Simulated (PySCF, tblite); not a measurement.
# C₂H₁₃Cl₂Ge₄O₂−, a cluster model of a defect (Ge site with back bonds C, O[GeH3], Cl): infrared bands, NMR shifts, core binding energies and electronic excitations, part 2 of 2

tblite 0.8.0 and PySCF 2.14.0. Atoms count from 0, parts from 1. The steps go on from the part before.

## 5. X-ray photoelectron lines: SCAN, X2C

The job: settings as JSON, then the geometry in Å.

```
{"job": {"kind": "xps", "holes": 3}, "charge": -1, "multiplicity": 1}
Ge    -1.151152     0.934762     0.103810
C     -2.898301     1.898101     0.244197
O     -0.461570     1.720719     1.731345
Ge     1.076094     1.495086     2.507951
Cl    -0.203325     2.452850    -1.369036
H     -0.104233    -0.468329    -2.861350
Ge     0.932983    -1.249806    -2.182419
C      2.294075    -0.390851    -1.113672
O      0.215645    -2.609500    -1.288573
Ge    -0.853438    -2.773351     0.116064
Cl     1.999226    -2.269395    -3.770302
H     -2.756116     2.943577     0.524567
H     -3.535959     1.436410     1.001931
H     -3.447688     1.875271    -0.699765
H      0.922929     1.931067     3.918121
H      2.146403     2.303452     1.872965
H      1.512438     0.074245     2.497518
H      1.900028    -0.107348    -0.138407
H      2.695813     0.504183    -1.587108
H      3.118845    -1.087168    -0.957004
H     -2.208414    -2.272733    -0.194066
H     -0.283979    -2.102769     1.301555
H     -0.910306    -4.238475     0.341679
```

Level: delta-SCF UKS SCAN, pcX-2 on the ionised atom, pcseg-1 elsewhere, spin-free X2C.

Output:

```text
ground state, core basis on atom 1 (C), 296 functions
  cycle   1  E = -9533.15378191  |g| = 1.26e+00
  cycle   2  E = -9530.77584330  |g| = 3.36e+00
  cycle   3  E = -9533.41575409  |g| = 6.07e-01
  cycle   4  E = -9533.49845963  |g| = 2.42e-01
  cycle   5  E = -9533.50641754  |g| = 1.52e-01
  cycle   6  E = -9533.51122492  |g| = 3.05e-02
  cycle   7  E = -9533.51146771  |g| = 8.06e-03
  cycle   8  E = -9533.51148561  |g| = 2.65e-03
  cycle   9  E = -9533.51148288  |g| = 7.82e-04
  cycle  10  E = -9533.51148899  |g| = 3.11e-04
  E(ground) = -9534.06231750 Eh
hole in C 1s of atom 1
  cycle   1  E = -9522.42898740  |g| = 1.51e+00
  cycle   2  E = -9521.70176762  |g| = 1.83e+00
  cycle   3  E = -9522.95940842  |g| = 3.50e-01
  cycle   4  E = -9522.99496784  |g| = 2.05e-01
  cycle   5  E = -9523.01484865  |g| = 9.47e-02
  cycle   6  E = -9523.01775735  |g| = 3.94e-02
  cycle   7  E = -9523.01852703  |g| = 1.07e-02
  cycle   8  E = -9523.01858962  |g| = 4.97e-03
  cycle   9  E = -9523.01860180  |g| = 2.58e-03
  cycle  10  E = -9523.01860224  |g| = 9.76e-04
  cycle  11  E = -9523.01860294  |g| = 4.22e-04
  E(ion) = -9523.56830095 Eh   <S^2> = 0.7687   hole on atom = 1.000   binding energy = 285.557 eV
ground state, core basis on atom 2 (O), 296 functions
  cycle   1  E = -9533.54149894  |g| = 1.14e-01
  cycle   2  E = -9533.53524793  |g| = 1.92e-01
  cycle   3  E = -9533.54171758  |g| = 6.20e-02
  cycle   4  E = -9533.54243324  |g| = 8.34e-03
  cycle   5  E = -9533.54245355  |g| = 1.95e-03
  cycle   6  E = -9533.54245422  |g| = 4.71e-04
  E(ground) = -9534.09082965 Eh
hole in O 1s of atom 2
  cycle   1  E = -9513.11599107  |g| = 2.24e+00
  cycle   2  E = -9512.30645236  |g| = 2.39e+00
  cycle   3  E = -9513.88350754  |g| = 5.10e-01
  cycle   4  E = -9513.93934896  |g| = 2.84e-01
  cycle   5  E = -9513.98773383  |g| = 9.46e-02
  cycle   6  E = -9513.99251398  |g| = 3.66e-02
  cycle   7  E = -9513.99302223  |g| = 1.72e-02
  cycle   8  E = -9513.99314896  |g| = 4.58e-03
  cycle   9  E = -9513.99315709  |g| = 1.60e-03
  cycle  10  E = -9513.99315559  |g| = 8.04e-04
  cycle  11  E = -9513.99315874  |g| = 2.05e-04
  E(ion) = -9514.54276140 Eh   <S^2> = 0.7667   hole on atom = 1.000   binding energy = 531.930 eV
ground state, core basis on atom 4 (Cl), 307 functions
  cycle   1  E = -9533.69270296  |g| = 4.99e-01
  cycle   2  E = -9533.68037103  |g| = 2.74e-01
  cycle   3  E = -9533.64748263  |g| = 4.78e-01
  cycle   4  E = -9533.69508956  |g| = 2.25e-02
  cycle   5  E = -9533.69517902  |g| = 8.25e-03
  cycle   6  E = -9533.69519128  |g| = 3.96e-03
  cycle   7  E = -9533.69519753  |g| = 1.23e-03
  cycle   8  E = -9533.69520115  |g| = 3.15e-04
  E(ground) = -9534.22826996 Eh
hole in Cl 2p of atom 4
  cycle   1  E = -9525.82815597  |g| = 1.71e+00
  cycle   2  E = -9525.85246061  |g| = 1.26e+00
  cycle   3  E = -9526.26031016  |g| = 3.20e-01
  cycle   4  E = -9526.26768625  |g| = 3.41e-01
  cycle   5  E = -9526.31306424  |g| = 9.46e-02
  cycle   6  E = -9526.31774303  |g| = 2.50e-02
  cycle   7  E = -9526.31796420  |g| = 1.45e-02
  cycle   8  E = -9526.31805124  |g| = 5.23e-03
  cycle   9  E = -9526.31806399  |g| = 1.61e-03
  cycle  10  E = -9526.31806695  |g| = 2.50e-04
  E(ion) = -9526.85968126 Eh   <S^2> = 0.7523   hole on atom = 1.001   binding energy = 200.510 eV
  2p3/2 = 199.940 eV   2p1/2 = 201.594 eV
```

It took 90 s on 1 thread of Intel Xeon Platinum 8488C, shared host; peak memory 0.96 GiB.

Binding energies by hole, beside the orbital energy of the ground state; the difference holds orbital relaxation and, for a density functional, its self-interaction error:

| hole | stands for | ΔSCF (eV; 2p as the shell's mean) | −ε (eV) | ⟨S²⟩ |
| --- | --- | --- | --- | --- |
| C1s on C1 | C1 | 285.56 | 269.2 | 0.769 |
| O1s on O2 | O2 | 531.93 | 511.8 | 0.767 |
| Cl2p on Cl4 | Cl4 | 200.49 | 188.1 | 0.752 |

With the spin-orbit splitting: Cl4 2p3/2 199.94, 2p1/2 201.59 eV. The table gives each 2p level as the mean over the whole 2p shell (two parts 2p3/2, one part 2p1/2), which differs a little from the single hole in the log.

## 6. TDDFT and polarisability: B3LYP/def2-SVP

Same as in step 5 but for these lines:

```diff
@@ -1,2 +1,2 @@
-{"job": {"kind": "xps", "holes": 3}, "charge": -1, "multiplicity": 1}
+{"job": {"kind": "uv", "xc": "B3LYP", "basis": "def2-SVP", "nstates": 6, "ntriplets": 2, "ip": false}, "charge": -1, "multiplicity": 1}
 Ge    -1.151152     0.934762     0.103810
```

Level: TDDFT B3LYP/def2-SVP, vertical, gas phase, core orbitals frozen in the response.

Output:

```text
coarse grid: 95152 points
cycle   1  E = -9461.3637920786  dE = -1.835e+00  |g| = 1.557e+00  |ddm| = 4.790e+00
cycle   2  E = -9459.2311191686  dE =  2.133e+00  |g| = 3.426e+00  |ddm| = 5.715e+00
cycle   3  E = -9461.7233772365  dE = -2.492e+00  |g| = 6.432e-01  |ddm| = 4.930e+00
cycle   4  E = -9461.8050093915  dE = -8.163e-02  |g| = 1.912e-01  |ddm| = 8.226e-01
cycle   5  E = -9461.8093865214  dE = -4.377e-03  |g| = 1.192e-01  |ddm| = 2.655e-01
cycle   6  E = -9461.8121011193  dE = -2.715e-03  |g| = 2.121e-02  |ddm| = 1.211e-01
cycle   7  E = -9461.8122090231  dE = -1.079e-04  |g| = 5.965e-03  |ddm| = 2.902e-02
cycle   8  E = -9461.8122171998  dE = -8.177e-06  |g| = 1.574e-03  |ddm| = 7.382e-03
final grid: 190312 points
cycle   9  E = -9461.8121438955  dE =  8.083e-07  |g| = 2.667e-03  |ddm| = 5.062e-03
cycle  10  E = -9461.8121394374  dE =  4.458e-06  |g| = 5.330e-03  |ddm| = 7.705e-03
cycle  11  E = -9461.8121452984  dE = -5.861e-06  |g| = 6.612e-04  |ddm| = 5.442e-03
cycle  12  E = -9461.8121453846  dE = -8.620e-08  |g| = 5.558e-05  |ddm| = 6.232e-04
cycle  13  E = -9461.8121453854  dE = -7.931e-10  |g| = 1.118e-05  |ddm| = 7.883e-05
converged SCF energy = -9461.8121453854

Static polarisability (au): isotropic 166.232, principal 154.318 159.839 184.540

Singlet excitations
state   eV       nm        f      main configurations
  1   3.8063    325.7   0.03795   H->L 0.99
  2   4.3357    286.0   0.05125   H->L+1 0.99
  3   4.8917    253.5   0.09736   H->L+2 0.96
  4   5.0480    245.6   0.04119   H->L+3 0.97
  5   5.2391    236.7   0.02609   H->L+4 0.97
  6   5.5319    224.1   0.10938   H->L+5 0.86

Triplet excitations (Tamm-Dancoff, eV): 3.6317 3.8345
```

Run time: 2.3 min. Hardware: 1 thread of Intel Xeon Platinum 8488C, shared host; peak memory 1.6 GiB.

Frontier orbitals and where they lie:

| orbital | eV | atoms |
| --- | --- | --- |
| HOMO−3 | -3.78 | Cl4 54 %, O2 25 %, Ge0 7 % |
| HOMO−2 | -3.36 | Cl4 79 %, O2 7 %, C1 5 % |
| HOMO−1 | -3.22 | Cl4 52 %, O2 37 % |
| HOMO | -1.36 | Ge0 53 %, C1 13 %, Cl4 12 % |
| LUMO | 3.14 | Ge9 58 %, Ge6 17 %, O8 11 % |
| LUMO+1 | 3.68 | Ge3 30 %, Ge0 20 %, Ge6 18 % |
| LUMO+2 | 4.15 | Ge6 31 %, Ge0 22 %, Ge3 11 % |

With each of the 6 states as a Gaussian band of 0.4 eV half-width at 1/e, the curve within the window shown has maxima at 244 nm (ε 7,000) L/(mol cm). Beyond the last state computed it falls off for lack of states. The curve at chosen wavelengths:

(nm, ε (L/mol/cm)): (213, 2692), (220, 4749), (227, 6109), (234, 6697), (241, 6975), (248, 6949), (255, 6385), (262, 5396), (269, 4383), (276, 3629), (283, 3153), (290, 2842), (297, 2608), (303, 2442), (310, 2279), (317, 2126), (324, 1958), (331, 1752), (338, 1507), (345, 1241), (352, 976), (359, 735), (366, 532), (373, 370), (380, 250), (387, 164)

Further results of this job:

| property | computed |
| --- | --- |
| polarisability (Å³) | 24.63 |
| HOMO–LUMO gap (eV) | 4.50 |
| −ε(HOMO) (eV) | 1.36 |

## 7. Ultraviolet spectrum: KT3/pcseg-1

Same as in step 6 but for these lines:

```diff
@@ -1,2 +1,2 @@
-{"job": {"kind": "uv", "xc": "B3LYP", "basis": "def2-SVP", "nstates": 6, "ntriplets": 2, "ip": false}, "charge": -1, "multiplicity": 1}
+{"job": {"kind": "uv", "xc": "KT3", "basis": "pcseg-1", "nstates": 3, "ntriplets": 0, "tda": false, "scf": {"aux": "def2-universal-jkfit"}}, "charge": -1, "multiplicity": 1}
 Ge    -1.151152     0.934762     0.103810
```

Level: TDDFT KT3/pcseg-1, vertical, gas phase, core orbitals frozen in the response.

Output:

```text
final grid: 190312 points
cycle   1  E = -9503.0154269116  dE = -1.859e+00  |g| = 1.445e+00  |ddm| = 4.943e+00
cycle   2  E = -9497.0309087182  dE =  5.985e+00  |g| = 4.186e+00  |ddm| = 1.085e+01
cycle   3  E = -9503.2205462366  dE = -6.190e+00  |g| = 9.847e-01  |ddm| = 1.048e+01
cycle   4  E = -9503.4674799669  dE = -2.469e-01  |g| = 3.548e-01  |ddm| = 1.548e+00
cycle   5  E = -9503.4803669681  dE = -1.289e-02  |g| = 2.605e-01  |ddm| = 5.744e-01
cycle   6  E = -9503.4941821459  dE = -1.382e-02  |g| = 6.220e-02  |ddm| = 2.906e-01
cycle   7  E = -9503.4953060268  dE = -1.124e-03  |g| = 2.083e-02  |ddm| = 1.095e-01
cycle   8  E = -9503.4954085753  dE = -1.025e-04  |g| = 6.152e-03  |ddm| = 2.550e-02
cycle   9  E = -9503.4954163733  dE = -7.798e-06  |g| = 2.385e-03  |ddm| = 7.510e-03
cycle  10  E = -9503.4954176614  dE = -1.288e-06  |g| = 9.377e-04  |ddm| = 3.722e-03
cycle  11  E = -9503.4954179138  dE = -2.524e-07  |g| = 2.891e-04  |ddm| = 1.670e-03
cycle  12  E = -9503.4954179403  dE = -2.655e-08  |g| = 6.175e-05  |ddm| = 4.997e-04
cycle  13  E = -9503.4954179410  dE = -6.712e-10  |g| = 3.902e-05  |ddm| = 1.483e-04
cycle  14  E = -9503.4954179415  dE = -5.311e-10  |g| = 9.431e-06  |ddm| = 7.526e-05
converged SCF energy = -9503.4954179415

Static polarisability (au): isotropic 182.473, principal 165.705 175.114 206.600

Singlet excitations
state   eV       nm        f      main configurations
  1   3.0563    405.7   0.01378   H->L 0.99
  2   3.7840    327.7   0.08024   H->L+1 0.96
  3   4.2543    291.4   0.04113   H->L+2 0.77, H->L+3 0.17
```

Run time: 2.1 min. Hardware: 1 thread of Intel Xeon Platinum 8488C, shared host; peak memory 1.2 GiB.

In short: HOMO -0.91 eV, LUMO 2.11 eV; lowest singlet 3.06 eV.

## 8. NMR shieldings: PBE0/6-31G

Same as in step 7 but for these lines:

```diff
@@ -1,2 +1,2 @@
-{"job": {"kind": "uv", "xc": "KT3", "basis": "pcseg-1", "nstates": 3, "ntriplets": 0, "tda": false, "scf": {"aux": "def2-universal-jkfit"}}, "charge": -1, "multiplicity": 1}
+{"job": {"kind": "nmr", "xc": "PBE0", "basis": "6-31G", "pop": false, "scf": {"guess": "1e", "max_cycle": 71}}, "charge": -1, "multiplicity": 1}
 Ge    -1.151152     0.934762     0.103810
```

With the program's defaults for keys left out, this is: GIAO PBE0/6-31G NMR shielding, non-relativistic, gas phase.

Output:

```text
final grid: 190312 points
cycle   1  E = -8357.4629458817  dE =  8.028e+02  |g| = 2.899e+01  |ddm| = 2.535e+02
cycle   2  E = -8799.3594599292  dE = -4.419e+02  |g| = 1.126e+01  |ddm| = 2.549e+02
cycle   3  E = -8635.0397177387  dE =  1.643e+02  |g| = 2.784e+01  |ddm| = 2.204e+02
cycle   4  E = -8850.2742733345  dE = -2.152e+02  |g| = 2.321e+01  |ddm| = 6.072e+01
cycle   5  E = -9096.0804267629  dE = -2.458e+02  |g| = 2.170e+01  |ddm| = 1.023e+02
cycle   6  E = -9106.5882635074  dE = -1.051e+01  |g| = 1.723e+01  |ddm| = 2.661e+01
cycle   7  E = -9174.4843576578  dE = -6.790e+01  |g| = 1.388e+01  |ddm| = 5.866e+01
cycle   8  E = -9222.2530669548  dE = -4.777e+01  |g| = 1.570e+01  |ddm| = 6.572e+01
cycle   9  E = -9415.5439250874  dE = -1.933e+02  |g| = 6.809e+00  |ddm| = 5.048e+01
cycle  10  E = -9371.7546973761  dE =  4.379e+01  |g| = 1.337e+01  |ddm| = 3.119e+01
cycle  11  E = -9313.8387678604  dE =  5.792e+01  |g| = 1.403e+01  |ddm| = 6.277e+01
cycle  12  E = -9410.9918396537  dE = -9.715e+01  |g| = 8.550e+00  |ddm| = 6.189e+01
cycle  13  E = -9436.7994800301  dE = -2.581e+01  |g| = 6.581e+00  |ddm| = 1.608e+01
cycle  14  E = -9443.2472214449  dE = -6.448e+00  |g| = 5.284e+00  |ddm| = 1.527e+01
cycle  15  E = -9452.8550368418  dE = -9.608e+00  |g| = 3.319e+00  |ddm| = 1.187e+01
cycle  16  E = -9452.7628469276  dE =  9.219e-02  |g| = 3.263e+00  |ddm| = 9.106e+00
cycle  17  E = -9458.7851699324  dE = -6.022e+00  |g| = 1.294e+00  |ddm| = 8.431e+00
cycle  18  E = -9459.2650940944  dE = -4.799e-01  |g| = 1.588e+00  |ddm| = 5.879e+00
cycle  19  E = -9459.9179512235  dE = -6.529e-01  |g| = 3.907e-01  |ddm| = 2.233e+00
cycle  20  E = -9459.9374787300  dE = -1.953e-02  |g| = 2.872e-01  |ddm| = 6.802e-01
cycle  21  E = -9459.9551474224  dE = -1.767e-02  |g| = 1.064e-01  |ddm| = 2.713e-01
cycle  22  E = -9459.9588434669  dE = -3.696e-03  |g| = 5.335e-02  |ddm| = 1.556e-01
cycle  23  E = -9459.9599323932  dE = -1.089e-03  |g| = 2.915e-02  |ddm| = 1.187e-01
cycle  24  E = -9459.9601669950  dE = -2.346e-04  |g| = 8.676e-03  |ddm| = 5.743e-02
cycle  25  E = -9459.9601853575  dE = -1.836e-05  |g| = 2.843e-03  |ddm| = 1.491e-02
cycle  26  E = -9459.9601870383  dE = -1.681e-06  |g| = 5.921e-04  |ddm| = 3.193e-03
cycle  27  E = -9459.9601871008  dE = -6.249e-08  |g| = 3.178e-04  |ddm| = 1.125e-03
cycle  28  E = -9459.9601871214  dE = -2.063e-08  |g| = 6.033e-05  |ddm| = 3.778e-04
cycle  29  E = -9459.9601871223  dE = -8.986e-10  |g| = 2.787e-05  |ddm| = 1.184e-04
converged SCF energy = -9459.9601871223

GIAO shielding tensors (ppm)
atom      isotropic    diamagn.    paramagn.     s11        s22        s33       span
  0 Ge    1452.970    2751.111   -1298.141   1231.448   1382.120   1745.341    513.893
  1 C      177.132     250.759     -73.627    159.383    168.600    203.413     44.030
  2 O      270.716     395.678    -124.962     82.619    355.914    373.615    290.996
  3 Ge    1739.465    2750.154   -1010.689   1614.741   1632.064   1971.589    356.848
  4 Cl     887.264    1152.480    -265.216    663.419    986.277   1012.096    348.676
  5 H       26.754      29.595      -2.841     18.279     23.787     38.194     19.915
  6 Ge    1585.290    2745.471   -1160.181   1508.208   1558.543   1689.118    180.910
  7 C      192.477     253.195     -60.718    181.771    188.586    207.074     25.302
  8 O      330.523     394.638     -64.115    280.327    315.320    395.924    115.597
  9 Ge    1719.785    2748.906   -1029.121   1628.140   1631.823   1899.393    271.253
 10 Cl     937.912    1147.087    -209.175    793.812    982.258   1037.666    243.854
 11 H       31.858      31.979      -0.121     27.400     29.948     38.226     10.826
 12 H       32.818      32.382       0.436     28.575     30.192     39.685     11.110
 13 H       32.912      32.344       0.568     28.679     30.475     39.582     10.904
 14 H       28.523      30.721      -2.198     20.857     23.122     41.589     20.732
 15 H       28.286      30.895      -2.609     21.073     24.601     39.185     18.113
 16 H       28.446      31.153      -2.707     21.244     25.790     38.304     17.059
 17 H       31.523      33.586      -2.063     24.550     29.102     40.917     16.367
 18 H       32.095      30.944       1.151     27.673     29.401     39.212     11.539
 19 H       32.813      30.579       2.234     27.409     30.903     40.127     12.717
 20 H       28.188      30.486      -2.299     20.963     24.792     38.808     17.845
 21 H       28.082      30.964      -2.882     20.318     25.560     38.370     18.052
 22 H       28.043      29.496      -1.453     19.927     23.069     41.134     21.206
```

It took 2.1 min on 1 thread of Intel Xeon Platinum 8488C, shared host; peak memory 1.5 GiB.

Despite a poor start guess, the SCF converged in 29 cycles.

In short: σ C1 177.1, C7 192.5, Ge0 1453, Ge6 1585, H5 26.75, H22 28.04 ppm.

## 9. Run by run: NMR shifts

Isotropic shieldings (ppm) of some atoms, chosen among heavy atoms and hydrogens apart, with basis size and wall time:

| run | H17 | H18 | Ge0 | Ge6 | Ge9 | Ge3 | Cl4 | functions | time |
| --- | --- | --- | --- | --- | --- | --- | --- | --- | --- |
| PBE0/pcSseg-1 | 29.79 | 30.53 | 1126 | 1247 | 1407 | 1432 | 859 | 345 | 3.4 min |
| PBE0/6-31G | 31.52 | 32.10 | 1453 | 1585 | 1720 | 1739 | 887 | 196 | 2.1 min |

## 10. Run by run: electronic excitations

Excitations and ground-state properties, with basis size and wall time:

| run | lowest singlet (eV) | brightest (eV) | f | gap (eV) | α (Å³) | functions | time |
| --- | --- | --- | --- | --- | --- | --- | --- |
| B3LYP/def2-SVP | 3.81 | 5.53 | 0.109 | 4.50 | 24.63 | 285 | 2.3 min |
| KT3/pcseg-1 | 3.06 | 3.78 | 0.080 | 3.02 | 27.04 | 265 | 2.1 min |

## 11. What came out

This closing draws on all 2 parts.

| quantity | value |
| --- | --- |
| strongest single infrared mode (GFN1-xTB) | 2217 cm⁻¹ |
| shieldings of C, H (PBE0/pcSseg-1) | C1 166.1, C7 177.5, H5 25.5, H21 26.6, H20 26.9, H22 27.1, H16 27.1, H15 27.2 ppm and more |
| C1s binding energies, SCAN/pcX-2 (standing for 1 of 2 atoms) | C1 285.56 eV |
| O1s binding energies, SCAN/pcX-2 (standing for 1 of 2 atoms) | O2 531.93 eV |
| Cl2p binding energies, SCAN/pcX-2 (standing for 1 of 2 atoms) | Cl4 200.49 eV |
| lowest singlet (B3LYP/def2-SVP) | 3.81 eV (326 nm), f = 0.038 |
| brightest single state of those computed | state 6, 5.53 eV, f = 0.109 |
| lowest triplet | 3.63 eV |
| range of the shielding of Ge6 | 1247 to 1585 ppm |
| range of the lowest singlet | 3.06 to 3.81 eV |

**Reading.** Bonds broke on relaxing, so the results belong to the rearranged structure. No mode is imaginary at GFN1-xTB; the softest lies at 17 cm⁻¹. Shifts at one fixed geometry are not the observed spectrum, which averages over the motion. At PBE0/pcSseg-1: The widest tensor belongs to Ge0: span 590 ppm, with a paramagnetic part of -1634 ppm. The first singlet state (HOMO→LUMO 0.99) lies at 3.81 eV and is weak; of the 6 states computed, the strongest absorption comes from state 6 at 5.53 eV (the last computed, so partners may be missing). The lowest triplet lies 0.17 eV below the lowest singlet (triplets in Tamm-Dancoff, singlets in full TDDFT). The lowest singlet lies above −ε(HOMO); no detachment energy was computed, so the anion's states may not be bound. In ppm, Ge6 moves most: its shielding spreads over 338 ppm, from 1247 (PBE0/pcSseg-1) to 1585 (PBE0/6-31G). The lowest singlet runs from 3.06 eV (KT3/pcseg-1) to 3.81 eV (B3LYP/def2-SVP), while the orbital gap spans 3.02 to 4.50 eV. The lowest state need not be the same one in every run. The runs solved for a few states only, so the brightest column depends on that window. Spin-orbit coupling is left out, which matters for shieldings and couplings at and beside the heavy atoms. A capped cluster stands for the solid here, so long-range fields and strain are missing, and bands or shifts of the capping hydrogens have no counterpart in it.
